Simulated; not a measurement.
# Te: further runs on a relaxed guess

Method: DFT PBE, scalar-relativistic, plane waves, PAW.

## Step 1: The structure to begin with

It takes space group P4_132 (No. 213, cubic). The conventional cell has a = 5.223 Å, b = 5.223 Å, c = 5.223 Å, α = 90.00°, β = 90.00°, γ = 90.00°. Te (site symmetry 32) is surrounded by 6 Te at 3.20 Å.

As a file:

```cif
data_structure
_symmetry_space_group_name_H-M 'P4_132'
_symmetry_Int_Tables_number 213
_cell_length_a 5.2233
_cell_length_b 5.2233
_cell_length_c 5.2233
_cell_angle_alpha 90.000
_cell_angle_beta 90.000
_cell_angle_gamma 90.000
_cell_volume 142.50
loop_
_atom_site_label
_atom_site_type_symbol
_atom_site_symmetry_multiplicity
_atom_site_Wyckoff_symbol
_atom_site_fract_x
_atom_site_fract_y
_atom_site_fract_z
_atom_site_occupancy
Te1 Te 4 a 0.87500 0.12500 0.62500 1
```

It is the end of an earlier relaxation with the same method, starting from a generated guess, and another structure or a mixture of phases may lie lower. At a tolerance of 0.05 Å it has space group P4_132 (No. 213); it has 35.63 Å³/atom, an uncorrected energy of +0.23 eV/atom over the standard state.

## Step 2: Electronic structure at the relaxed geometry

Contents of input.yaml:

```yaml
crystal:
  lattice:
    - [5.2232579404, 0.0, 0.0]
    - [0.0, 5.2232579404, 0.0]
    - [0.0, 0.0, 5.2232579404]
  atoms:
    - { symbol: Te, position: [0.875, 0.125, 0.625] }
    - { symbol: Te, position: [0.375, 0.375, 0.375] }
    - { symbol: Te, position: [0.125, 0.625, 0.875] }
    - { symbol: Te, position: [0.625, 0.875, 0.125] }
basis:
  ecutwfc: 420
kpoints:
  mp_grid: { grid: [10, 10, 10] }
  band_path:
    path:
      - [[0.0, 0.0, 0.0], [0.0, 0.5, 0.0], [0.5, 0.5, 0.0], [0.0, 0.0, 0.0], [0.5, 0.5, 0.5], [0.0, 0.5, 0.0]]
      - [[0.5, 0.5, 0.5], [0.5, 0.5, 0.0]]
    npoints: 14
hamiltonian:
  xc: pbe
scf:
  occupations: { method: gaussian, width: 0.1 }
  n_extra_bands: 10
output:
  forces: true
  stress: true
  eigenvalues: true
  populations: true
  dos: { projected: true, de: 0.02, nscf_kmesh: { grid: [12, 12, 12] } }
  bader: true
  write_density: true
  write_potential: true
  elf: true
  volumetric_format: npy
```

Started as:

```
$ dft run input.yaml --threads 1 --pin off --max-ram 2048MiB --backend cpu --events-out ev --progress --plain --runs-dir out
```

What time and memory should one allow on 1 thread of Intel Xeon 6975P-C (Granite Rapids), shared host?

About 56 s, with a peak of 0.64 GiB.
